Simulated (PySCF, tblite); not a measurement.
# C4H6GaNO2: geometry, infrared bands and NMR shifts

Wanted: the infrared bands and NMR shifts of C4H6GaNO2 (`[H]/N=[CH]/[Ga@@H-]1[O]C=CC=[O+]1`), by calculation.

Computed with tblite 0.8.0 and PySCF 2.14.0, with density-fitted response routines of our own, on a single molecule in the gas phase. Atoms count from 0, in the outputs and in this text.

## (1) The starting structure

14 atoms, charge 0, multiplicity 1; geometry from: force field or distance geometry start.

Bonds of the start (Å): N0–C1 1.29, C1–Ga2 1.95, Ga2–O3 1.85, O3–C4 1.40, C4–C5 1.34, C5–C6 1.49, C6–O7 1.27, O7–Ga2 1.84, N0–H8 1.03, C1–H9 1.08, Ga2–H10 1.61, C4–H11 1.08, C5–H12 1.09, C6–H13 1.08.

## (2) Relaxing the molecule with GFN2-xTB

Job settings and geometry (Å):

```
{"job": {"kind": "relax", "xc": "GFN2-xTB", "basis": "xTB"}, "charge": 0, "multiplicity": 1}
N      2.390900    -0.022600     1.059800
C      2.286400    -0.494400    -0.134100
Ga     0.552100    -0.536400    -1.033100
O     -0.161400     1.166700    -1.092100
C     -1.256400     1.496500    -0.276800
C     -1.934000     0.618400     0.475400
C     -1.642800    -0.834200     0.577700
O     -0.673800    -1.420900     0.010200
H      3.294800     0.000300     1.548800
H      3.165600    -0.887900    -0.626200
H      0.642000    -1.173800    -2.512000
H     -1.585000     2.527100    -0.285800
H     -2.772400     0.993400     1.063200
H     -2.306700    -1.432800     1.187800
```

On the command line:

```sh
> OMP_NUM_THREADS=1 python probes_run.py task.json out
```

This one command runs all jobs of the session in turn.

Log:

```text
step      E/eV     max force
  0    -648.14375    4.526
  1    -648.68751    2.124
  2    -648.78936    1.800
  3    -648.85054    0.742
  4    -648.87985    0.421
  5    -648.89793    0.435
  6    -648.93526    0.412
  7    -648.96381    0.404
  8    -648.97863    0.381
  9    -648.99132    0.276
 10    -649.00056    0.208
 11    -649.00617    0.137
 12    -649.00930    0.172
 13    -649.01229    0.168
 14    -649.01599    0.146
 15    -649.01910    0.130
 16    -649.02095    0.097
 17    -649.02245    0.109
 18    -649.02433    0.133
 19    -649.02662    0.129
 20    -649.02868    0.097
 21    -649.03019    0.099
 22    -649.03162    0.122
 23    -649.03361    0.153
 24    -649.03610    0.154
 25    -649.03834    0.104
 26    -649.03994    0.102
 27    -649.04112    0.096
 28    -649.04205    0.079
 29    -649.04282    0.073
 30    -649.04344    0.058
 31    -649.04400    0.058
 32    -649.04455    0.061
 33    -649.04501    0.061
 34    -649.04539    0.045
 35    -649.04577    0.052
 36    -649.04628    0.065
 37    -649.04692    0.077
 38    -649.04757    0.086
 39    -649.04812    0.074
 40    -649.04861    0.074
 41    -649.04914    0.083
 42    -649.04968    0.072
 43    -649.05013    0.052
 44    -649.05046    0.047
 45    -649.05076    0.051
 46    -649.05102    0.061
 47    -649.05125    0.044
 48    -649.05150    0.050
 49    -649.05185    0.049
 50    -649.05235    0.079
 51    -649.05296    0.093
 52    -649.05360    0.090
 53    -649.05433    0.118
 54    -649.05530    0.126
 55    -649.05673    0.158
 56    -649.05854    0.190
 57    -649.06021    0.132
 58    -649.06137    0.080
 59    -649.06216    0.105
 60    -649.06280    0.084
 61    -649.06361    0.139
 62    -649.06443    0.100
 63    -649.06507    0.071
 64    -649.06544    0.055
 65    -649.06567    0.032
 66    -649.06578    0.022
 67    -649.06584    0.024
 68    -649.06592    0.022
 69    -649.06598    0.022
 70    -649.06602    0.016
 71    -649.06605    0.014
 72    -649.06608    0.017
 73    -649.06611    0.013
 74    -649.06613    0.011
 75    -649.06615    0.010
 76    -649.06617    0.014
 77    -649.06620    0.017
 78    -649.06622    0.013
 79    -649.06623    0.006
```

The steps of the relaxation: (not every step is listed)

| step | energy from step 0 (eV) | largest force (eV/Å) |
| --- | --- | --- |
| 0 | 0.0000 | 4.5256 |
| 1 | -0.5438 | 2.1243 |
| 2 | -0.6456 | 1.8000 |
| 3 | -0.7068 | 0.7422 |
| 4 | -0.7361 | 0.4213 |
| 5 | -0.7542 | 0.4346 |
| 6 | -0.7915 | 0.4124 |
| 7 | -0.8201 | 0.4041 |
| 8 | -0.8349 | 0.3812 |
| 14 | -0.8722 | 0.1463 |
| 20 | -0.8849 | 0.0968 |
| 26 | -0.8962 | 0.1017 |
| 32 | -0.9008 | 0.0615 |
| 38 | -0.9038 | 0.0855 |
| 44 | -0.9067 | 0.0466 |
| 50 | -0.9086 | 0.0793 |
| 56 | -0.9148 | 0.1903 |
| 62 | -0.9207 | 0.1002 |
| 68 | -0.9222 | 0.0223 |
| 74 | -0.9224 | 0.0110 |
| 75 | -0.9224 | 0.0103 |
| 76 | -0.9224 | 0.0145 |
| 77 | -0.9225 | 0.0170 |
| 78 | -0.9225 | 0.0134 |
| 79 | -0.9225 | 0.0064 |

Distances of close pairs at the start and the end, largest changes first:

| bond | before (Å) | after (Å) | change (Å) |
| --- | --- | --- | --- |
| O3–C4 | 1.404 | 1.264 | -0.140 |
| Ga2–O7 | 1.837 | 1.951 | +0.114 |
| Ga2–O3 | 1.847 | 1.951 | +0.103 |
| C5–C6 | 1.485 | 1.387 | -0.098 |
| C1–Ga2 | 1.954 | 2.037 | +0.083 |
| Ga2–H10 | 1.613 | 1.546 | -0.067 |
| C4–C5 | 1.340 | 1.387 | +0.047 |
| N0–C1 | 1.288 | 1.264 | -0.024 |

The end geometry stands in the next job.

## (3) Vibrational analysis with GFN2-xTB

Job settings and geometry (Å):

```
{"job": {"kind": "ir", "xc": "GFN2-xTB", "basis": "xTB"}, "charge": 0, "multiplicity": 1}
N      1.926865     0.008202     0.928955
C      2.317551    -0.511639    -0.154659
Ga     0.645823    -0.648834    -1.310866
O     -0.239651     1.082066    -1.154564
C     -1.093174     1.422087    -0.285870
C     -1.754201     0.578714     0.595482
C     -1.525878    -0.789786     0.594567
O     -0.725946    -1.418011    -0.156592
H      2.634342     0.161625     1.654624
H      3.365777    -0.794125    -0.330958
H      0.371823    -1.169949    -2.740573
H     -1.344289     2.492152    -0.254739
H     -2.472054     0.992742     1.282649
H     -2.107664    -1.405718     1.295445
```

Log:

```text
mode    cm-1     km/mol
  1      53.1      3.77
  2      55.8      1.01
  3     108.1      3.66
  4     137.6      1.74
  5     207.0      0.52
  6     220.4     31.69
  7     234.3     35.42
  8     262.3     10.15
  9     351.6     20.26
 10     364.1     47.01
 11     403.6      1.90
 12     484.0      7.68
 13     493.9      4.19
 14     539.9    158.69
 15     549.6    224.93
 16     762.4      3.80
 17     866.6      4.12
 18     879.1      7.98
 19     949.6      0.09
 20    1048.8     17.46
 21    1058.0     23.67
 22    1140.7      5.20
 23    1147.8     53.29
 24    1314.6     58.86
 25    1334.0     87.13
 26    1345.9     50.15
 27    1390.6    217.35
 28    1476.7    509.21
 29    1619.5    335.85
 30    1635.8    428.67
 31    1717.1    282.29
 32    2791.8    136.62
 33    2856.6     71.12
 34    2861.4     47.15
 35    3122.5      6.88
 36    3209.3    106.84
```

Which atoms move in the most intense modes:

| cm⁻¹ | km/mol | atoms |
| --- | --- | --- |
| 540 | 158.7 | H8 36 %, H9 26 %, C1 19 %, H10 11 % |
| 550 | 224.9 | H10 83 % |
| 1391 | 217.3 | C6 24 %, C4 24 %, H12 13 % |
| 1477 | 509.2 | C5 58 %, C4 17 %, C6 17 % |
| 1620 | 335.9 | C4 30 %, C6 30 % |
| 1636 | 428.7 | C1 37 %, N0 31 %, H10 17 % |
| 1717 | 282.3 | H10 77 %, C1 12 % |
| 2792 | 136.6 | H9 93 % |

## (4) Nuclear shieldings: PBE0/pcSseg-1

Settings changed since step 3:

```diff
@@ -1,2 +1,2 @@
-{"job": {"kind": "ir", "xc": "GFN2-xTB", "basis": "xTB"}, "charge": 0, "multiplicity": 1}
+{"job": {"kind": "nmr", "xc": "PBE0", "basis": "pcSseg-1"}, "charge": 0, "multiplicity": 1}
 N      1.926865     0.008202     0.928955
```

Method: GIAO PBE0/pcSseg-1 NMR shielding, non-relativistic, gas phase.

Log:

```text
coarse grid: 58448 points
cycle   1  E = -2284.9718999969  dE =  7.094e-01  |g| = 1.306e+00  |ddm| = 3.669e+00
cycle   2  E = -2284.5246836667  dE =  4.472e-01  |g| = 2.036e+00  |ddm| = 2.083e+00
cycle   3  E = -2285.1636951254  dE = -6.390e-01  |g| = 3.718e-01  |ddm| = 1.632e+00
cycle   4  E = -2285.1888101013  dE = -2.511e-02  |g| = 8.651e-02  |ddm| = 3.193e-01
cycle   5  E = -2285.1897689004  dE = -9.588e-04  |g| = 1.552e-02  |ddm| = 5.945e-02
cycle   6  E = -2285.1897987727  dE = -2.987e-05  |g| = 1.013e-02  |ddm| = 1.600e-02
cycle   7  E = -2285.1898205319  dE = -2.176e-05  |g| = 1.734e-03  |ddm| = 6.819e-03
cycle   8  E = -2285.1898211920  dE = -6.601e-07  |g| = 3.703e-04  |ddm| = 1.622e-03
final grid: 123768 points
cycle   9  E = -2285.1898479442  dE = -8.802e-08  |g| = 4.836e-04  |ddm| = 2.540e-03
cycle  10  E = -2285.1898478651  dE =  7.909e-08  |g| = 7.963e-04  |ddm| = 9.580e-04
cycle  11  E = -2285.1898479927  dE = -1.276e-07  |g| = 1.281e-04  |ddm| = 6.236e-04
cycle  12  E = -2285.1898479957  dE = -2.994e-09  |g| = 8.875e-06  |ddm| = 1.032e-04
cycle  13  E = -2285.1898479957  dE = -8.185e-12  |g| = 6.089e-06  |ddm| = 1.066e-05
converged SCF energy = -2285.1898479957

GIAO shielding tensors (ppm)
atom      isotropic    diamagn.    paramagn.     s11        s22        s33       span
  0 N     -168.405     324.342    -492.746   -565.100   -175.488    235.374    800.475
  1 C      -23.815     259.668    -283.484   -110.538    -80.421    119.513    230.051
  2 Ga    1608.129    2636.980   -1028.850   1438.578   1501.938   1883.872    445.294
  3 O       15.219     403.588    -388.369   -191.860   -116.917    354.435    546.294
  4 C       -5.126     245.593    -250.719   -105.704    -16.014    106.339    212.043
  5 C       78.311     261.891    -183.579    -37.886    123.148    149.673    187.559
  6 C       -5.065     245.614    -250.679   -105.611    -15.910    106.327    211.938
  7 O       14.928     403.586    -388.658   -192.048   -117.498    354.330    546.378
  8 H       18.479      29.931     -11.452      8.590     22.478     24.368     15.778
  9 H       21.695      29.213      -7.519     20.335     21.800     22.948      2.613
 10 H       26.645      27.600      -0.955     21.112     21.279     37.544     16.431
 11 H       23.223      28.054      -4.831     20.201     24.431     25.037      4.836
 12 H       26.172      31.426      -5.254     24.869     26.345     27.300      2.431
 13 H       23.226      28.057      -4.830     20.196     24.440     25.043      4.847
```

Wall time 29 s (1 thread of Arm Neoverse V2, shared host); peak memory 0.84 GiB.

Shifts follow as δ = σ(reference) − σ, with reference shieldings (ppm) from runs at the same level and on the same kind of geometry: 1H TMS 31.72, 13C TMS 186.9, 15N NH3 267.7, 17O H2O 336.1. The references are single molecules in the gas phase, so shifts against H2O, NH3, PH3, H3PO4 or CFCl3 are not on the usual liquid scales and can be off by tens of ppm. Atoms listed in one row are averaged.

| atoms | environment | σ (ppm) | δ (ppm) |
| --- | --- | --- | --- |
| C1 | C=N carbon | -23.8 | 210.7 |
| C4, C6 | alkene carbon bearing oxygen | -5.1 | 192.0 |
| C5 | β carbon of an enol-ether or enamine type C=C | 78.3 | 108.6 |
| H8 | hydrogen on an imine nitrogen | 18.48 | 13.24 |
| H9 | hydrogen on a C=N carbon | 21.69 | 10.02 |
| H11, H13 | hydrogen on an alkene carbon bearing oxygen | 23.22 | 8.49 |
| H12 | hydrogen on a β carbon of an enol-ether or enamine type C=C | 26.17 | 5.55 |
| H10 | hydrogen on a Ga bonded to C, 2 O, in a 6-membered ring | 26.64 | 5.07 |
| N0 | imine nitrogen | -168.4 | 436.1 |
| Ga2 | Ga bonded to C, 2 O, H, in a 6-membered ring | 1608 | – |
| O3, O7 | oxygen bonded to C, Ga, in a 6-membered ring | 15.1 | 321.0 |

Charges from the same density, by scheme (e):

| atoms | Mulliken | IAO | Hirshfeld | ESP fit |
| --- | --- | --- | --- | --- |
| N0 | -0.35 | -0.41 | -0.23 | -0.60 |
| C1 | -0.33 | -0.23 | -0.08 | 0.11 |
| Ga2 | 1.07 | 0.78 | 0.43 | 0.49 |
| O3, O7 | -0.58 | -0.44 | -0.20 | -0.38 |
| C4, C6 | 0.34 | 0.23 | 0.11 | 0.44 |
| C5 | -0.34 | -0.35 | -0.12 | -0.61 |

Mayer bond orders: N0–C1 1.91, C1–Ga2 0.67, Ga2–O3 0.42, O3–C4 1.42, C4–C5 1.38, C5–C6 1.38, C6–O7 1.42, O7–Ga2 0.42.

Ring of atoms Ga2, O3, C4, C5, C6, O7: NICS(0) 3.4, NICS(1) 0.2, NICS(1)zz 3.8 ppm (means of both faces).

## (5) Results

```
                                                               quantity                               value
                              strongest single infrared mode (GFN2-xTB)               1477 cm⁻¹, 509 km/mol
                                           zero-point energy (GFN2-xTB)                       55.7 kcal/mol
13C shifts against TMS (PBE0/pcSseg-1, means over atoms taken as alike)             210.7, 192.0, 108.6 ppm
 1H shifts against TMS (PBE0/pcSseg-1, means over atoms taken as alike)  13.24, 10.02, 8.49, 5.55, 5.07 ppm
                                 15N shifts against NH3 (PBE0/pcSseg-1)                           436.1 ppm
17O shifts against H2O (PBE0/pcSseg-1, means over atoms taken as alike)                           321.0 ppm
                                       shieldings of Ga (PBE0/pcSseg-1)                      Ga2 1608.1 ppm
```

In words: Relaxing lowered the energy by 0.922 eV in 79 steps; the close pair that moved most is O3–C4, from 1.404 to 1.264 Å. All 36 modes are real, so the xTB geometry is a minimum. The strongest single mode, at 1477 cm⁻¹, moves mainly C5. GFN2-xTB is a fitted tight-binding method: band positions and strengths are rough. Its intensities can rank the bands wrongly. At PBE0/pcSseg-1: The widest tensor belongs to N0: span 800 ppm, with a paramagnetic part of -493 ppm. Spin-orbit coupling is left out, which matters for shieldings and couplings at and beside the heavy atoms.
